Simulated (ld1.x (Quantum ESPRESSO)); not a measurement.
**Pseudopotential generation for Ge: TM, PBE**

Aim: build the potential from the settings below, then test how well it stands in for the atom: other configurations, scattering, ghost states and the plane-wave cutoff that it needs.

Method: ld1.x (Quantum ESPRESSO) 7.5, PBE, scalar-relativistic.

## 1. Starting point

The settings as typed:

```
element                 : germanium (Ge, Z = 32)
type                    : norm-conserving Troullier–Martins (Kleinman–Bylander form)
frozen core             : [Ar] 3d10
valence charge          : 4
reference configuration : 4s2 4p2
partial waves           : 4p (bound): rc 1.85 bohr; 4d channel at 0.05 Ry: rc 1.75 bohr; 4s (bound): rc 1.90 bohr
local potential         : the s channel
core correction         : a·sin(br)/r model core inside 1.20 bohr
```

## 2. Generation

Ge.in reads:

```
 &input
   title='Ge', zed=32., rel=1, dft='PBE', iswitch=3,
   config='[Ar] 3d10 4s2 4p2 4d-2',
   nld=3, rlderiv=2.05, eminld=-3.0, emaxld=5.0, deld=0.02
 /
 &inputp
   pseudotype=2, tm=.true., lloc=0,
   nlcc=.true., rcore=1.20,
   file_pseudopw='Ge.UPF', file_wfcaegen='ae.wfc', file_wfcncgen='nc.wfc', file_beta='beta', file_chi='chi'
 /
3
4P  2  1   2.00   0.00  1.85  1.85  0.0
4D  3  2  -2.00   0.05  1.75  1.75  0.0
4S  1  0   2.00   0.00  1.90  1.90  0.0
 &test
   configts(1)='4s2 4p2'
 /
```

On the command line:

```
ld1.x < Ge.in > Ge.out
```

Output in Ge.out (without the banner and most projector matrices):

```text
     Program LD1 v.7.5
     --------------------------- All-electron run ----------------------------

     Ge
     scalar relativistic calculation

     atomic number is 32.00
     dft =PBE   lsd =0 sic =0 latt =0  beta=0.20 tr2=1.0E-14
     Exchange-correlation= PBE
                           (   1   4   3   4   0   0   0)
     mesh =1207 r(mesh) = 100.41023 a.u. xmin = -7.00 dx = 0.01250
     1 Ry =  13.60569312 eV, c = 137.03599908

     n l     nl                  e(Ry)          e(Ha)          e(eV)
     1 0     1S 1( 2.00)      -805.6314      -402.8157    -10961.1741
     2 0     2S 1( 2.00)      -100.8250       -50.4125     -1371.7939
     2 1     2P 1( 6.00)       -88.1036       -44.0518     -1198.7111
     3 0     3S 1( 2.00)       -12.3839        -6.1919      -168.4909
     3 1     3P 1( 6.00)        -8.4979        -4.2490      -115.6205
     3 2     3D 1(10.00)        -2.1543        -1.0772       -29.3109
     4 0     4S 1( 2.00)        -0.8622        -0.4311       -11.7311
     4 1     4P 1( 2.00)        -0.2863        -0.1431        -3.8953

     final scf error:  3.0E-15 reached in  36 iterations

     Etot =   -4197.669992 Ry,   -2098.834996 Ha,  -57112.209742 eV

     Ekin =    4273.695468 Ry,    2136.847734 Ha,   58146.589038 eV
     Encl =  -10116.689522 Ry,   -5058.344761 Ha, -137644.573051 eV
     Eh   =    1804.321722 Ry,     902.160861 Ha,   24549.047641 eV
     Exc  =    -158.997660 Ry,     -79.498830 Ha,   -2163.273369 eV

     normalization and overlap integrals

     s(1S/1S) =  1.000000  <r> =   0.0470  <r2> =    0.0030  r(max) =   0.0309
     s(2S/2S) =  1.000000  <r> =   0.2100  <r2> =    0.0520  r(max) =   0.1754
     s(2P/2P) =  1.000000  <r> =   0.1837  <r2> =    0.0414  r(max) =   0.1418
     s(3S/3S) =  1.000000  <r> =   0.6242  <r2> =    0.4495  r(max) =   0.5402
     s(3P/3P) =  1.000000  <r> =   0.6470  <r2> =    0.4929  r(max) =   0.5402
     s(3D/3D) =  1.000000  <r> =   0.7365  <r2> =    0.6969  r(max) =   0.5012
     s(4S/4S) =  1.000000  <r> =   2.1162  <r2> =    5.1841  r(max) =   1.7494
     s(4P/4P) =  1.000000  <r> =   2.8993  <r2> =   10.0650  r(max) =   2.2184

     ------------------------ End of All-electron run ------------------------

     --------------------- Generating NC pseudopotential ---------------------

      Generating local pot.: lloc=0, matching radius rcloc =   1.9000

      Computing core charge for nlcc:

       r > 1.20 : true rho core
       r < 1.20 : rho core = a sin(br)/r    a=   8.09  b=   2.20

      Integrated core pseudo-charge :   6.08

      Wfc   4P  rcut= 1.839  Using Troullier-Martins method

      Wfc   4D  rcut= 1.749  Using Troullier-Martins method

     ------------------- End of pseudopotential generation -------------------

     [... the all-electron block is printed once more ...]


     Computing logarithmic derivative in   2.04528
     Computing logarithmic derivative in   2.04528
     Computing the partial wave expansion
       no projector for channel:   0
     R is outside the sphere for l=    1 j= 0.00
     R is outside the sphere for l=    2 j= 0.00

     ---------------------- Testing the pseudopotential ----------------------

     Ge
     scalar relativistic calculation

     atomic number is 32.00   valence charge is  4.00
     dft =PBE   lsd =0 sic =0 latt =0  beta=0.20 tr2=1.0E-14
     mesh =1207 r(mesh) = 100.41023 xmin = -7.00 dx = 0.01250

     n l     nl             e AE (Ry)        e PS (Ry)    De AE-PS (Ry)
     1 0     4S   1( 2.00)       -0.86222       -0.86223        0.00000
     2 1     4P   1( 2.00)       -0.28630       -0.28630       -0.00000

     eps = 5.5E-15  iter =  9

     Etot =   -4197.669992 Ry,   -2098.834996 Ha,  -57112.209742 eV
     Etotps =   -15.852805 Ry,      -7.926403 Ha,    -215.688406 eV

     Ekin =       2.552477 Ry,       1.276239 Ha,      34.728219 eV
     Encl =     -13.567577 Ry,      -6.783789 Ha,    -184.596290 eV
     Ehrt =       5.818636 Ry,       2.909318 Ha,      79.166577 eV
     Ecxc =     -10.683967 Ry,      -5.341983 Ha,    -145.362771 eV
     (Ecc =      -8.149095 Ry,      -4.074548 Ha,    -110.874087 eV)
     Epseu=       0.027625 Ry,       0.013813 Ha,       0.375859 eV

     ---------------------- End of pseudopotential test ----------------------
```

Wall time 2.6 s (1 thread, shared host). (Generation and the later configuration tests together.)

All-electron and pseudo partial waves u(r) = r·R(r), from the program's wave files:

| r (bohr) | 4p AE | 4p PS |
| --- | --- | --- |
| 0.095 | 0.1450 | 0.0023 |
| 0.190 | 0.0624 | 0.0094 |
| 0.285 | -0.1050 | 0.0212 |
| 0.380 | -0.2161 | 0.0377 |
| 0.475 | -0.2466 | 0.0589 |
| 0.570 | -0.2151 | 0.0850 |
| 0.665 | -0.1462 | 0.1157 |
| 0.760 | -0.0592 | 0.1510 |
| 0.855 | 0.0334 | 0.1904 |
| 0.950 | 0.1242 | 0.2336 |
| 1.045 | 0.2087 | 0.2796 |
| 1.140 | 0.2851 | 0.3271 |
| 1.235 | 0.3525 | 0.3749 |
| 1.330 | 0.4108 | 0.4212 |
| 1.425 | 0.4603 | 0.4643 |
| 1.520 | 0.5018 | 0.5030 |
| 1.615 | 0.5358 | 0.5360 |
| 1.710 | 0.5631 | 0.5631 |
| 1.805 | 0.5842 | 0.5842 |
| 1.900 | 0.5999 | 0.5999 |
| 1.995 | 0.6107 | 0.6107 |
| 2.090 | 0.6172 | 0.6172 |
| 2.185 | 0.6200 | 0.6200 |
| 2.280 | 0.6194 | 0.6194 |
| 2.375 | 0.6160 | 0.6160 |
| 2.470 | 0.6101 | 0.6101 |

## 3. Transferability test

Ge.test.in reads:

```
 &input
   title='Ge', zed=32., rel=1, dft='PBE', iswitch=2,
   config='[Ar] 3d10 4s2 4p2 4d-2'
 /
 &test
   file_pseudo='Ge.UPF', nconf=8,
   configts(1)='4s2 4p2',
   configts(2)='4s2 4p1',
   configts(3)='4s2 4p0',
   configts(4)='4s1 4p0',
   configts(5)='4s1 4p2',
   configts(6)='4s2 4p2.3',
   configts(7)='4s2 4p1.5',
   configts(8)='4s1 4p3'
 /
```

On the command line:

```
ld1.x < Ge.test.in > Ge.test.out
```

Ge.test.out, the pseudopotential blocks:

```text
     ---------------------- Testing the pseudopotential ----------------------

     Ge
     scalar relativistic calculation

     atomic number is 32.00   valence charge is  4.00
     dft =PBE   lsd =0 sic =0 latt =0  beta=0.20 tr2=1.0E-14
     mesh =1207 r(mesh) = 100.41023 xmin = -7.00 dx = 0.01250

     n l     nl             e AE (Ry)        e PS (Ry)    De AE-PS (Ry)
     1 0     4S   1( 2.00)       -0.86222       -0.86223        0.00000
     2 1     4P   1( 2.00)       -0.28630       -0.28630       -0.00000

     eps = 4.2E-15  iter =  9

     Etot =   -4197.669992 Ry,   -2098.834996 Ha,  -57112.209742 eV
     Etotps =   -15.852805 Ry,      -7.926403 Ha,    -215.688407 eV

     Ekin =       2.552477 Ry,       1.276238 Ha,      34.728218 eV
     Encl =     -13.567577 Ry,      -6.783789 Ha,    -184.596290 eV
     Ehrt =       5.818636 Ry,       2.909318 Ha,      79.166577 eV
     Ecxc =     -10.683967 Ry,      -5.341983 Ha,    -145.362771 eV
     (Ecc =      -8.149095 Ry,      -4.074548 Ha,    -110.874087 eV)
     Epseu=       0.027625 Ry,       0.013813 Ha,       0.375859 eV

     ---------------------- End of pseudopotential test ----------------------

     ---------------------- Testing the pseudopotential ----------------------

     Ge
     [...]
     n l     nl             e AE (Ry)        e PS (Ry)    De AE-PS (Ry)
     1 0     4S   1( 2.00)       -1.45956       -1.46129        0.00172
     2 1     4P   1( 1.00)       -0.82628       -0.82727        0.00099

     eps = 7.1E-18  iter =  7

     Etot =   -4197.122869 Ry,   -2098.561434 Ha,  -57104.765750 eV
     Etotps =   -15.305267 Ry,      -7.652633 Ha,    -208.238762 eV
     dEtot_ae =       0.547123 Ry
     dEtot_ps =       0.547539 Ry,   Delta E=      -0.000415 Ry

     [...]
     ---------------------- End of pseudopotential test ----------------------

     ---------------------- Testing the pseudopotential ----------------------

     Ge
     [...]
     n l     nl             e AE (Ry)        e PS (Ry)    De AE-PS (Ry)
     1 0     4S   1( 2.00)       -2.14976       -2.15703        0.00727  !
     2 1     4P   1( 0.00)       -1.45571       -1.46053        0.00482

     eps = 9.3E-15  iter =  8

     Etot =   -4195.988126 Ry,   -2097.994063 Ha,  -57089.326796 eV
     Etotps =   -14.167786 Ry,      -7.083893 Ha,    -192.762550 eV
     dEtot_ae =       1.681865 Ry
     dEtot_ps =       1.685019 Ry,   Delta E=      -0.003154 Ry

     [...]
     ---------------------- End of pseudopotential test ----------------------

     ---------------------- Testing the pseudopotential ----------------------

     Ge
     [...]
     n l     nl             e AE (Ry)        e PS (Ry)    De AE-PS (Ry)
     1 0     4S   1( 1.00)       -2.97339       -2.99882        0.02543  !
     2 1     4P   1( 0.00)       -2.20993       -2.22703        0.01710  !

     eps = 6.6E-15  iter =  5

     Etot =   -4193.431031 Ry,   -2096.715516 Ha,  -57054.535744 eV
     Etotps =   -11.594962 Ry,      -5.797481 Ha,    -157.757498 eV
     dEtot_ae =       4.238961 Ry
     dEtot_ps =       4.257843 Ry,   Delta E=      -0.018883 Ry

     [...]
     ---------------------- End of pseudopotential test ----------------------

     ---------------------- Testing the pseudopotential ----------------------

     Ge
     [...]
     n l     nl             e AE (Ry)        e PS (Ry)    De AE-PS (Ry)
     1 0     4S   1( 1.00)       -1.53157       -1.53688        0.00531  !
     2 1     4P   1( 2.00)       -0.88375       -0.88605        0.00230

     eps = 3.5E-17  iter =  7

     Etot =   -4196.482228 Ry,   -2098.241114 Ha,  -57096.049396 eV
     Etotps =   -14.662737 Ry,      -7.331368 Ha,    -199.496696 eV
     dEtot_ae =       1.187763 Ry
     dEtot_ps =       1.190069 Ry,   Delta E=      -0.002305 Ry

     [...]
     ---------------------- End of pseudopotential test ----------------------

     ---------------------- Testing the pseudopotential ----------------------

     Ge
     [...]
     n l     nl             e AE (Ry)        e PS (Ry)    De AE-PS (Ry)
     1 0     4S   1( 2.00)       -0.70960       -0.70951       -0.00009
     2 1     4P   1( 2.30)       -0.14906       -0.14902       -0.00004

     eps = 3.8E-15  iter =  9

     Etot =   -4197.734933 Ry,   -2098.867466 Ha,  -57113.093307 eV
     Etotps =   -15.917743 Ry,      -7.958872 Ha,    -216.571928 eV
     dEtot_ae =      -0.064941 Ry
     dEtot_ps =      -0.064938 Ry,   Delta E=      -0.000003 Ry

     [...]
     ---------------------- End of pseudopotential test ----------------------

     ---------------------- Testing the pseudopotential ----------------------

     Ge
     [...]
     n l     nl             e AE (Ry)        e PS (Ry)    De AE-PS (Ry)
     1 0     4S   1( 2.00)       -1.14653       -1.14706        0.00053
     2 1     4P   1( 1.50)       -0.54268       -0.54294        0.00027

     eps = 8.0E-15  iter =  6

     Etot =   -4197.464058 Ry,   -2098.732029 Ha,  -57109.407861 eV
     Etotps =   -15.646790 Ry,      -7.823395 Ha,    -212.885420 eV
     dEtot_ae =       0.205934 Ry
     dEtot_ps =       0.206016 Ry,   Delta E=      -0.000081 Ry

     [...]
     ---------------------- End of pseudopotential test ----------------------

     ---------------------- Testing the pseudopotential ----------------------

     Ge
     [...]
     n l     nl             e AE (Ry)        e PS (Ry)    De AE-PS (Ry)
     1 0     4S   1( 1.00)       -0.93246       -0.93490        0.00244
     2 1     4P   1( 3.00)       -0.33685       -0.33727        0.00042

     eps = 1.6E-16  iter =  7

     Etot =   -4197.084042 Ry,   -2098.542021 Ha,  -57104.237489 eV
     Etotps =   -15.265809 Ry,      -7.632905 Ha,    -207.701913 eV
     dEtot_ae =       0.585950 Ry
     dEtot_ps =       0.586996 Ry,   Delta E=      -0.001047 Ry

     [...]
     ---------------------- End of pseudopotential test ----------------------
```

Energies count from the reference configuration 4s2 4p2; the error is all-electron less pseudo.

```tsv
valence configuration	charge	ΔE all-electron (eV)	error AE − PS (meV)
4s2 4p1	+1	7.444	-5.6
4s2 4p0	+2	22.883	-43
4s1 4p0	+3	57.674	-257
4s1 4p2	+1	16.160	-31
4s2 4p2.3	-0.3	-0.884	0.0
4s2 4p1.5	+0.5	2.802	-1.1
4s1 4p3	0	7.972	-14
```

## 4. Logarithmic derivatives

Taken from the files of the generation run. The phase is arctan(r·u′/u) with u = r·R, unwrapped, with energies in Ry. A pole is an energy at which the radial function vanishes at the test radius. The pseudo phase is shifted by a multiple of π to meet the all-electron one at the reference energy. Levels narrower than the energy grid can be missing from the poles. The last column is the largest difference on the grid between −1 and +1 Ry.

```tsv
channel	radius (bohr)	reference (Ry)	poles AE	poles PS	window around the reference with phases within 0.05 rad (Ry)	largest difference near zero (rad)
s	2.04	-0.86	1.83	1.70	below 3.7	0.007
p	2.04	-0.29	3.34	3.41	the whole range	0.001
d	2.04	0.05	-2.06	none	-1.7 to 1.6	0.007
```

Phases (rad) along the scan:

| E (Ry) | d AE | d PS | s AE | s PS |
| --- | --- | --- | --- | --- |
| -3.00 | 1.260 | -1.702 | 1.141 | 1.139 |
| -2.52 | 1.144 | -1.771 | 1.049 | 1.046 |
| -2.04 | -1.601 | -1.810 | 0.885 | 0.882 |
| -1.56 | -1.810 | -1.845 | 0.547 | 0.544 |
| -1.08 | -1.872 | -1.883 | -0.147 | -0.148 |
| -0.60 | -1.927 | -1.930 | -0.847 | -0.848 |
| -0.12 | -1.993 | -1.994 | -1.191 | -1.194 |
| 0.36 | -2.087 | -2.087 | -1.359 | -1.363 |
| 0.84 | -2.235 | -2.242 | -1.455 | -1.462 |
| 1.32 | -2.502 | -2.531 | -1.520 | -1.530 |
| 1.80 | -3.005 | -3.080 | -1.568 | -1.581 |
| 2.28 | -3.661 | -3.744 | -1.607 | -1.624 |
| 2.76 | -4.103 | -4.154 | -1.641 | -1.665 |
| 3.24 | -4.335 | -4.364 | -1.673 | -1.706 |
| 3.72 | -4.468 | -4.484 | -1.705 | -1.754 |
| 4.20 | -4.552 | -4.561 | -1.740 | -1.815 |
| 4.68 | -4.612 | -4.614 | -1.780 | -1.905 |

## 5. Plane-wave convergence, by spherical Bessel functions

A separate test, outside the generator: the pseudo-atom's Hamiltonian at the reference potential is diagonalised in spherical Bessel functions j_l(qr) that vanish at 20 bohr, with q² up to the cutoff.

All-electron valence levels (Ry): 4p -0.2863, 4s -0.8622. The lowest levels of each channel (Ry) by cutoff; the last column sums, over occupied levels, occupation times the distance from the level at 400 Ry. A positive value at high cutoff is not a bound level.

```csv
cutoff (Ry),p #1,d #1,s #1,f #1,Σ f·Δε (mRy)
8,-0.2786,0.0532,-0.8205,0.1080,99.0
12,-0.2825,0.0532,-0.8527,0.1080,26.6
15,-0.2851,0.0532,-0.8564,0.1080,14.1
21,-0.2861,0.0532,-0.8573,0.1080,10.2
25,-0.2862,0.0531,-0.8583,0.1080,8.2
35,-0.2862,0.0528,-0.8615,0.1080,1.5
40,-0.2863,0.0523,-0.8620,0.1080,0.6
50,-0.2863,0.0250,-0.8620,0.1080,0.4
400,-0.2863,-3.4313,-0.8622,0.1080,0.0
```

The sum stays within 10 mRy from 25 Ry and within 1 mRy from 40 Ry. The sum leaves out empty levels, which can need more. Ghost test: ghost state, bound below the all-electron valence or empty levels of the same l: d at -46.7 eV.

## 6. Results

| quantity | value |
| --- | --- |
| cutoffs for 10 and 1 mRy, occupied levels | 25 Ry and 40 Ry |
| bound ghosts | d at -46.69 eV |
| largest test error (AE − PS) | -257 meV, for 4s1 4p0 |
| largest phase difference near zero energy, channels read | 0.007 rad |

In words: It has a bound ghost (d), a state that the atom doesn't have, and that rules the file out. By total energies transferability is poor: the largest error is 257 meV on 57.7 eV, for 4s1 4p0. That test lies far up in energy; among those under 40 eV, nearer to bonding, the largest error is 43 meV. The potential is soft on the atom at that tolerance: the looser tolerance needs 25 Ry. The slowest occupied level is 4s: taken alone it needs 35 Ry to come within 1 mRy, against 18 Ry for 4p. Near zero energy the phases of the channels with partial waves agree within 0.007 rad.
